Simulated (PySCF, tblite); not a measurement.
# C5H10B2F2: geometry, infrared bands and NMR shifts

Wanted: the infrared bands and NMR shifts of C5H10B2F2 (`BCB[C@@H]1C[C@H]1C(F)F`), by calculation.

Programs: tblite 0.8.0 and PySCF 2.14.0, with density-fitted response routines of our own. Each step states its level of theory. These are calculated values for one molecule in the gas phase, unless marked as measured. Atoms count from 0, in the outputs and in this text.

## 1. Starting geometry

19 atoms, charge 0, multiplicity 1; geometry from: force field or distance geometry start.

Bonds of the start (Å): B0–C1 1.60, C1–B2 1.59, B2–C3 1.60, C3–C4 1.52, C4–C5 1.52, C5–C6 1.53, C6–F7 1.37, C6–F8 1.38, C5–C3 1.52, B0–H9 1.18, B0–H10 1.17, C1–H11 1.10, C1–H12 1.11, B2–H13 1.18, C3–H14 1.12, C4–H15 1.11, C4–H16 1.11, C5–H17 1.11, C6–H18 1.12.

## 2. Geometry optimisation with GFN2-xTB

What the job is given:

```
{"job": {"kind": "relax", "xc": "GFN2-xTB", "basis": "xTB"}, "charge": 0, "multiplicity": 1}
B      3.324800     0.249500     0.201800
C      1.945300     0.446700    -0.593100
B      1.019700    -0.822500    -0.343000
C     -0.391700    -0.653000     0.392800
C     -1.581300    -1.278900    -0.321100
C     -1.402700     0.233500    -0.317500
C     -2.359600     0.997700     0.594900
F     -3.532000     1.240900    -0.078300
F     -1.784000     2.199100     0.953500
H      3.629300     1.027500     1.039300
H      4.031100    -0.650800    -0.061700
H      2.155400     0.542600    -1.666200
H      1.441300     1.364200    -0.211800
H      1.379200    -1.894600    -0.679600
H     -0.453400    -0.681600     1.512300
H     -2.374100    -1.671600     0.356100
H     -1.363100    -1.742600    -1.310100
H     -1.098300     0.672000    -1.289700
H     -2.595700     0.431200     1.531800
```

On the command line:

```sh
OMP_NUM_THREADS=1 python probes_run.py task.json out
```

One launch serves the whole session: the jobs run in the order shown.

Log:

```text
step      E/eV     max force
  0    -753.23343    1.317
  1    -753.37530    0.939
  2    -753.50972    0.438
  3    -753.52506    0.336
  4    -753.54754    0.326
  5    -753.55642    0.272
  6    -753.56611    0.195
  7    -753.57089    0.151
  8    -753.57498    0.143
  9    -753.57758    0.115
 10    -753.57992    0.107
 11    -753.58203    0.109
 12    -753.58384    0.083
 13    -753.58507    0.071
 14    -753.58601    0.067
 15    -753.58699    0.074
 16    -753.58812    0.073
 17    -753.58923    0.076
 18    -753.59019    0.065
 19    -753.59102    0.074
 20    -753.59181    0.090
 21    -753.59261    0.075
 22    -753.59339    0.091
 23    -753.59407    0.086
 24    -753.59464    0.058
 25    -753.59512    0.056
 26    -753.59555    0.052
 27    -753.59597    0.069
 28    -753.59639    0.055
 29    -753.59681    0.052
 30    -753.59728    0.058
 31    -753.59783    0.073
 32    -753.59846    0.078
 33    -753.59912    0.073
 34    -753.59974    0.075
 35    -753.60031    0.052
 36    -753.60088    0.074
 37    -753.60149    0.068
 38    -753.60216    0.102
 39    -753.60282    0.102
 40    -753.60336    0.062
 41    -753.60376    0.043
 42    -753.60411    0.040
 43    -753.60448    0.057
 44    -753.60486    0.052
 45    -753.60522    0.042
 46    -753.60558    0.048
 47    -753.60605    0.062
 48    -753.60667    0.081
 49    -753.60735    0.067
 50    -753.60789    0.054
 51    -753.60840    0.063
 52    -753.60898    0.048
 53    -753.61025    0.064
 54    -753.61093    0.063
 55    -753.61177    0.065
 56    -753.61235    0.061
 57    -753.61316    0.067
 58    -753.61393    0.064
 59    -753.61456    0.085
 60    -753.61504    0.055
 61    -753.61552    0.050
 62    -753.61618    0.059
 63    -753.61669    0.049
 64    -753.61712    0.044
 65    -753.61747    0.044
 66    -753.61791    0.053
 67    -753.61847    0.067
 68    -753.61863    0.120
 69    -753.61934    0.046
 70    -753.61964    0.042
 71    -753.62017    0.043
 72    -753.62061    0.052
 73    -753.62141    0.067
 74    -753.62222    0.077
 75    -753.62305    0.075
 76    -753.62377    0.070
 77    -753.62457    0.091
 78    -753.62582    0.088
 79    -753.62798    0.059
 80    -753.62868    0.066
 81    -753.62939    0.081
 82    -753.63035    0.090
 83    -753.63213    0.112
 84    -753.63418    0.126
 85    -753.63609    0.097
 86    -753.63778    0.105
 87    -753.63886    0.124
 88    -753.64037    0.117
 89    -753.64156    0.066
 90    -753.64265    0.047
 91    -753.64316    0.056
 92    -753.64400    0.064
 93    -753.64490    0.075
 94    -753.64618    0.090
 95    -753.64738    0.105
 96    -753.64898    0.094
 97    -753.65059    0.083
 98    -753.65222    0.079
 99    -753.65359    0.074
100    -753.65484    0.066
101    -753.65549    0.056
102    -753.65595    0.061
103    -753.65648    0.054
104    -753.65773    0.056
105    -753.65882    0.062
106    -753.66001    0.066
107    -753.66132    0.082
108    -753.66311    0.102
109    -753.66551    0.120
110    -753.66850    0.124
111    -753.67160    0.117
112    -753.67332    0.154
113    -753.67699    0.172
114    -753.67989    0.166
115    -753.68478    0.147
116    -753.68660    0.115
117    -753.69031    0.119
118    -753.69271    0.123
119    -753.69371    0.152
120    -753.69491    0.193
121    -753.69633    0.071
122    -753.69680    0.063
123    -753.69770    0.069
124    -753.69840    0.069
125    -753.69955    0.066
126    -753.70084    0.061
127    -753.70234    0.077
128    -753.70381    0.067
129    -753.70508    0.096
130    -753.70605    0.085
131    -753.70695    0.087
132    -753.70805    0.075
133    -753.71019    0.100
134    -753.71140    0.090
135    -753.71320    0.110
136    -753.71416    0.083
137    -753.71453    0.093
138    -753.71509    0.039
139    -753.71541    0.033
140    -753.71588    0.050
141    -753.71619    0.048
142    -753.71654    0.041
143    -753.71702    0.041
144    -753.71754    0.059
145    -753.71849    0.095
146    -753.71994    0.118
147    -753.72196    0.129
148    -753.72378    0.154
149    -753.72465    0.214
150    -753.72697    0.153
151    -753.72860    0.080
152    -753.73031    0.075
153    -753.73194    0.084
154    -753.73363    0.111
155    -753.73459    0.164
156    -753.73729    0.092
157    -753.73888    0.078
158    -753.74047    0.100
159    -753.74114    0.077
160    -753.74165    0.048
161    -753.74230    0.054
162    -753.74256    0.048
163    -753.74307    0.047
164    -753.74343    0.036
165    -753.74373    0.035
166    -753.74393    0.024
167    -753.74406    0.021
168    -753.74414    0.020
169    -753.74419    0.015
170    -753.74423    0.014
171    -753.74426    0.013
172    -753.74430    0.017
173    -753.74433    0.017
174    -753.74436    0.016
175    -753.74439    0.014
176    -753.74444    0.017
177    -753.74449    0.020
178    -753.74455    0.025
179    -753.74462    0.023
180    -753.74470    0.018
181    -753.74479    0.021
182    -753.74488    0.024
183    -753.74495    0.023
184    -753.74502    0.019
185    -753.74509    0.022
186    -753.74515    0.021
187    -753.74522    0.019
188    -753.74528    0.018
189    -753.74536    0.022
190    -753.74547    0.026
191    -753.74559    0.022
192    -753.74569    0.023
193    -753.74577    0.017
194    -753.74584    0.017
195    -753.74590    0.016
196    -753.74596    0.017
197    -753.74601    0.014
198    -753.74604    0.013
199    -753.74607    0.014
200    -753.74609    0.011
201    -753.74612    0.009
```

Hardware: 1 thread of Intel Xeon at 2.50GHz, shared host.

Along the way: (not every step is listed)

```csv
step,energy from step 0 (eV),largest force (eV/Å)
0,0.0000,1.3170
1,-0.1419,0.9392
2,-0.2763,0.4378
3,-0.2916,0.3365
4,-0.3141,0.3260
5,-0.3230,0.2715
6,-0.3327,0.1953
7,-0.3375,0.1512
8,-0.3415,0.1425
26,-0.3621,0.0516
44,-0.3714,0.0524
62,-0.3827,0.0593
80,-0.3953,0.0665
98,-0.4188,0.0789
116,-0.4532,0.1154
134,-0.4780,0.0902
152,-0.4969,0.0746
170,-0.5108,0.0137
188,-0.5118,0.0176
196,-0.5125,0.0170
197,-0.5126,0.0142
198,-0.5126,0.0135
199,-0.5126,0.0139
200,-0.5127,0.0106
201,-0.5127,0.0095
```

Close pairs (by a distance rule), those that changed most:

```csv
bond,before (Å),after (Å),change (Å)
B2–C3,1.601,1.553,-0.048
C4–C5,1.523,1.486,-0.037
B0–C1,1.604,1.568,-0.036
C3–H14,1.122,1.086,-0.036
C4–H16,1.114,1.078,-0.035
C4–H15,1.114,1.080,-0.034
C5–C6,1.527,1.500,-0.028
C5–H17,1.109,1.082,-0.027
```

The next job starts from the end point, and lists it.

## 3. Harmonic vibrations with GFN2-xTB

What the job is given:

```
{"job": {"kind": "ir", "xc": "GFN2-xTB", "basis": "xTB"}, "charge": 0, "multiplicity": 1}
B      3.146951    -0.494306     0.341387
C      2.314290     0.555091    -0.473273
B      0.955980    -0.152708    -0.832304
C     -0.236055    -0.087825     0.160306
C     -1.223575    -1.233532     0.267232
C     -1.656831     0.037936    -0.368907
C     -2.602471     0.943617     0.362100
F     -3.896529     0.613437     0.104776
F     -2.465950     2.231238    -0.052071
H      3.017915    -0.570505     1.501581
H      3.878293    -1.224693    -0.205568
H      2.839116     0.845510    -1.381245
H      2.119370     1.438292     0.133992
H      0.839212    -0.754236    -1.831065
H     -0.080521     0.440936     1.095853
H     -1.609938    -1.478274     1.245404
H     -1.079308    -2.090110    -0.371905
H     -1.800381     0.059480    -1.441391
H     -2.469373     0.929903     1.455515
```

Log:

```text
mode    cm-1     km/mol
  1      28.0      1.92
  2      40.1      1.01
  3      59.6      0.62
  4     108.0      0.72
  5     157.3      3.86
  6     164.1      0.21
  7     223.4      1.57
  8     274.8      0.97
  9     318.3      4.53
 10     364.5      2.89
 11     414.9     25.13
 12     466.1      1.45
 13     540.5      5.49
 14     698.1     31.72
 15     731.8      6.47
 16     803.4     41.64
 17     822.5     53.90
 18     865.0      8.28
 19     894.7     25.90
 20     919.5      6.10
 21     951.2     40.03
 22     975.0     90.93
 23    1000.9     46.57
 24    1010.5    150.57
 25    1013.6     22.55
 26    1057.5    134.85
 27    1067.0     66.73
 28    1068.1     23.61
 29    1073.8    176.92
 30    1084.4     51.32
 31    1107.8     64.60
 32    1150.8     13.78
 33    1162.9    202.50
 34    1201.8    111.15
 35    1227.0     14.46
 36    1246.3     10.70
 37    1262.0      9.43
 38    1309.0    109.28
 39    1407.8     14.29
 40    1470.4      5.87
 41    1473.1      0.65
 42    2629.4    127.93
 43    2636.2     97.07
 44    2667.6    152.28
 45    2882.8     35.69
 46    2991.0     21.00
 47    3007.3     34.18
 48    3025.8     41.60
 49    3071.2      8.74
 50    3089.6     24.02
 51    3111.1     21.99
```

The strongest bands and the atoms that carry them (share of the mass-weighted mode):

```csv
cm⁻¹,km/mol,atoms
1010,150.6,"C6 49 %, F8 18 %"
1058,134.8,"H16 31 %, C4 18 %, H15 14 %, H11 11 %"
1074,176.9,"H11 34 %, H12 30 %, C1 14 %"
1163,202.5,"B2 34 %, H11 14 %, H14 13 %"
1202,111.2,"H9 39 %, H10 37 %, B0 20 %"
1309,109.3,"H14 28 %, H18 28 %, C3 15 %"
2629,127.9,H13 87 %
2668,152.3,"H10 51 %, H9 37 %, B0 11 %"
```

## 4. NMR shieldings: PBE0/pcSseg-1

The job, as its differences from that of step 3:

```diff
@@ -1,2 +1,2 @@
-{"job": {"kind": "ir", "xc": "GFN2-xTB", "basis": "xTB"}, "charge": 0, "multiplicity": 1}
+{"job": {"kind": "nmr", "xc": "PBE0", "basis": "pcSseg-1"}, "charge": 0, "multiplicity": 1}
 B      3.146951    -0.494306     0.341387
```

Level: GIAO PBE0/pcSseg-1 NMR shielding, non-relativistic, gas phase.

Log:

```text
coarse grid: 15976 points
cycle   1  E = -445.1742180933  dE =  1.069e+00  |g| = 7.436e-01  |ddm| = 3.714e+00
cycle   2  E = -445.1040822339  dE =  7.014e-02  |g| = 1.022e+00  |ddm| = 1.101e+00
cycle   3  E = -445.2785954995  dE = -1.745e-01  |g| = 7.249e-02  |ddm| = 6.514e-01
cycle   4  E = -445.2793963703  dE = -8.009e-04  |g| = 3.829e-02  |ddm| = 7.999e-02
cycle   5  E = -445.2797284960  dE = -3.321e-04  |g| = 4.789e-03  |ddm| = 3.446e-02
cycle   6  E = -445.2797334856  dE = -4.990e-06  |g| = 1.597e-03  |ddm| = 5.341e-03
final grid: 155384 points
cycle   7  E = -445.3432355469  dE = -6.575e-05  |g| = 9.673e-03  |ddm| = 3.968e-02
cycle   8  E = -445.3432235975  dE =  1.195e-05  |g| = 1.259e-02  |ddm| = 1.887e-02
cycle   9  E = -445.3432583438  dE = -3.475e-05  |g| = 1.112e-03  |ddm| = 1.011e-02
cycle  10  E = -445.3432585636  dE = -2.198e-07  |g| = 2.852e-04  |ddm| = 1.085e-03
cycle  11  E = -445.3432585766  dE = -1.301e-08  |g| = 8.154e-05  |ddm| = 2.264e-04
cycle  12  E = -445.3432585781  dE = -1.555e-09  |g| = 1.796e-05  |ddm| = 7.595e-05
cycle  13  E = -445.3432585782  dE = -6.457e-11  |g| = 5.310e-06  |ddm| = 1.802e-05
converged SCF energy = -445.3432585782

GIAO shielding tensors (ppm)
atom      isotropic    diamagn.    paramagn.     s11        s22        s33       span
  0 B       12.034     191.274    -179.240    -65.111    -32.127    133.340    198.450
  1 C      125.188     255.968    -130.780     32.213    144.618    198.733    166.520
  2 B       17.310     192.053    -174.742    -54.452     -7.956    114.339    168.792
  3 C      163.233     253.707     -90.473    112.702    171.136    205.861     93.159
  4 C      172.920     253.659     -80.738    147.547    175.485    195.728     48.181
  5 C      158.787     254.866     -96.079    124.487    154.202    197.671     73.184
  6 C       58.860     242.814    -183.954     38.395     65.653     72.533     34.138
  7 F      295.717     466.701    -170.984    188.966    335.159    363.025    174.059
  8 F      296.180     472.363    -176.183    188.789    333.706    366.045    177.256
  9 H       23.617      29.658      -6.041     14.842     26.847     29.161     14.319
 10 H       23.621      28.879      -5.258     16.095     26.859     27.909     11.815
 11 H       27.780      29.694      -1.914     25.250     27.162     30.928      5.678
 12 H       27.887      33.305      -5.418     25.628     26.948     31.084      5.456
 13 H       24.896      31.823      -6.927     18.694     26.334     29.659     10.965
 14 H       30.550      35.402      -4.852     25.087     29.162     37.401     12.315
 15 H       30.718      32.092      -1.374     25.794     27.255     39.104     13.310
 16 H       30.733      32.076      -1.343     25.271     26.712     40.215     14.943
 17 H       29.956      32.137      -2.182     24.085     28.354     37.429     13.344
 18 H       26.306      29.235      -2.929     24.233     25.283     29.402      5.168
```

It took 1.9 min on 1 thread of Intel Xeon at 2.50GHz, shared host; peak memory 0.92 GiB.

Shifts follow as δ = σ(reference) − σ, with reference shieldings (ppm) from runs at the same level and on the same kind of geometry: ¹H TMS 31.72, ¹³C TMS 186.9, ¹⁹F CFCl3 170.9, ¹¹B BF3·OEt2 100.1. The references are single molecules in the gas phase, so shifts against H2O, NH3, PH3, H3PO4 or CFCl3 are not on the usual liquid scales and can be off by tens of ppm. Atoms listed in one row are averaged.

```csv
atoms,environment,σ (ppm),δ (ppm),δ scaled to CDCl3
C6,sp3 CH bonded to 2 F,58.9,128.1,123.1
C1,sp3 CH2 bonded to 2 B,125.2,61.7,58.3
C5,three-membered-ring carbon,158.8,28.1,25.5
C3,three-membered-ring carbon,163.2,23.7,21.2
C4,three-membered-ring carbon,172.9,14.0,11.8
"H9, H10",hydrogen on a boron bonded to C,23.62,8.10,–
H13,hydrogen on a boron bonded to 2 C,24.90,6.82,–
H18,hydrogen on an sp3 CH bonded to 2 F,26.31,5.41,5.21
H11,hydrogen on an sp3 CH2 bonded to 2 B,27.78,3.94,3.82
H12,hydrogen on an sp3 CH2 bonded to 2 B,27.89,3.83,3.72
H17,hydrogen on a three-membered-ring carbon,29.96,1.76,1.77
H14,hydrogen on a three-membered-ring carbon,30.55,1.17,1.21
H15,hydrogen on a three-membered-ring carbon,30.72,1.00,1.05
H16,hydrogen on a three-membered-ring carbon,30.73,0.98,1.03
B0,"boron bonded to C, 2 H",12.0,88.0,–
B2,"boron bonded to 2 C, H",17.3,82.8,–
F7,fluorine of a CF2 group,295.7,-124.8,–
F8,fluorine of a CF2 group,296.2,-125.2,–
```

The scaled column applies a straight-line fit of computed shieldings to shifts measured in CDCl3, and one for carbons that bear F (root-mean-square error 0.16 ppm for H, 1.9 ppm for C).

Charges from the same density, by scheme (e):

```csv
atoms,Mulliken,IAO,Hirshfeld,ESP fit
B0,0.13,0.08,0.16,0.42
C1,-0.61,-0.54,-0.20,-0.45
B2,0.36,0.19,0.18,0.32
C3,-0.41,-0.27,-0.11,-0.14
C4,-0.12,-0.26,-0.07,-0.39
C5,-0.31,-0.14,-0.05,-0.20
C6,0.60,0.45,0.15,0.37
F7,-0.31,-0.31,-0.11,-0.22
F8,-0.31,-0.31,-0.11,-0.23
```

Mayer bond orders: B0–C1 1.02, C1–B2 1.01, B2–C3 0.99, C3–C4 0.92, C4–C5 0.94, C5–C6 1.02, C6–F7 0.95, C6–F8 0.95, C5–C3 0.86.

Ring of atoms C3, C4, C5: NICS(0) -42.5, NICS(1) -8.1, NICS(1)zz -22.9 ppm (means of both faces).

In rings of three or four atoms NICS is ruled by the nearby σ bonds, so it says little on aromaticity.

Orbitals, density, ELF and potential are computed afterwards from the orbital file.

Frontier orbitals at PBE0/pcSseg-1, with the share of their density that lies nearest to each atom:

```csv
orbital,energy (eV),lies on
HOMO,-8.67,"C4 19 %; C1, C3, C5 about 13 % each; B2 11 %"
LUMO,-2.07,"B0 32 %; B2 25 %; H9, H10 about 9 % each"
```

ELF in a plane through or near 7 of the atoms.

Ten even steps from '0' (0.00) to '9' (1.00):
```
0000000000000000000000000000
0000000000000000000000000000
0000000000000000000000000000
0000000000000000001110000000
0000000002410000036763000000
0000000027860000158685100000
0000001258960000037571000000
0000002555840121004751230000
0000013751652455445136862000
0002665797756727769465672000
0018999267538555647438861000
0029999712116787684005620000
0018999710002471564101100000
0004999500000253153100000000
0000143000000157641000000000
0000000000000046310000000000
0000000000000001000000000000
0000000000000000000000000000
0000000000000000000000000000
0000000000000000000000000000
```
The map spans 13.2 Å across and 9.5 Å up, centred on the molecule. Atoms in the plane (x, y in Å): C1 (-2.3, 0.8), C3 (0.2, -0.1), C4 (1.1, -1.4), C6 (2.7, 0.6), F7 (3.9, 0.2), F8 (2.7, 2.0), H10 (-4.0, -0.8).

On the surface of density 0.002 e/bohr³ the electrostatic potential runs from -0.92 V near F7 to 1.54 V near B0.

## 5. Results

| quantity | value |
| --- | --- |
| strongest single infrared mode (GFN2-xTB) | 1163 cm⁻¹, 202 km/mol |
| zero-point energy (GFN2-xTB) | 89.1 kcal/mol |
| ¹³C shifts against TMS (PBE0/pcSseg-1) | 128.1, 61.7, 28.1, 23.7, 14.0 ppm |
| ¹H shifts against TMS (PBE0/pcSseg-1, means over atoms taken as alike) | 8.10, 6.82, 5.41, 3.94, 3.83, 1.76, 1.17, 1.00, 0.98 ppm |
| ¹¹B shifts against BF3·OEt2 (PBE0/pcSseg-1) | 88.0, 82.8 ppm |
| ¹⁹F shifts against CFCl3 (PBE0/pcSseg-1) | -124.8, -125.2 ppm |
| surface potential, least and greatest | -0.92 V and 1.54 V |

In words: The optimisation took 201 steps and gained 0.513 eV; among the close pairs (by a distance rule), B2–C3 changed most, from 1.601 to 1.553 Å. No mode is imaginary among the 51: a minimum at this level. The strongest single mode, at 1163 cm⁻¹, has its largest shares on B2, H11 and H14 (the list is cut at 3 atoms). Unscaled tight-binding wavenumbers are off by several per cent, some by more. Its intensities can rank the bands wrongly. At PBE0/pcSseg-1: The largest span, 198 ppm, is at B0, where the paramagnetic term is -179 ppm. By nearest atom (PBE0/pcSseg-1), the HOMO sits on C4 19 %; C1, C3, C5 about 13 % each and the LUMO on B0 32 %; B2 25 %.
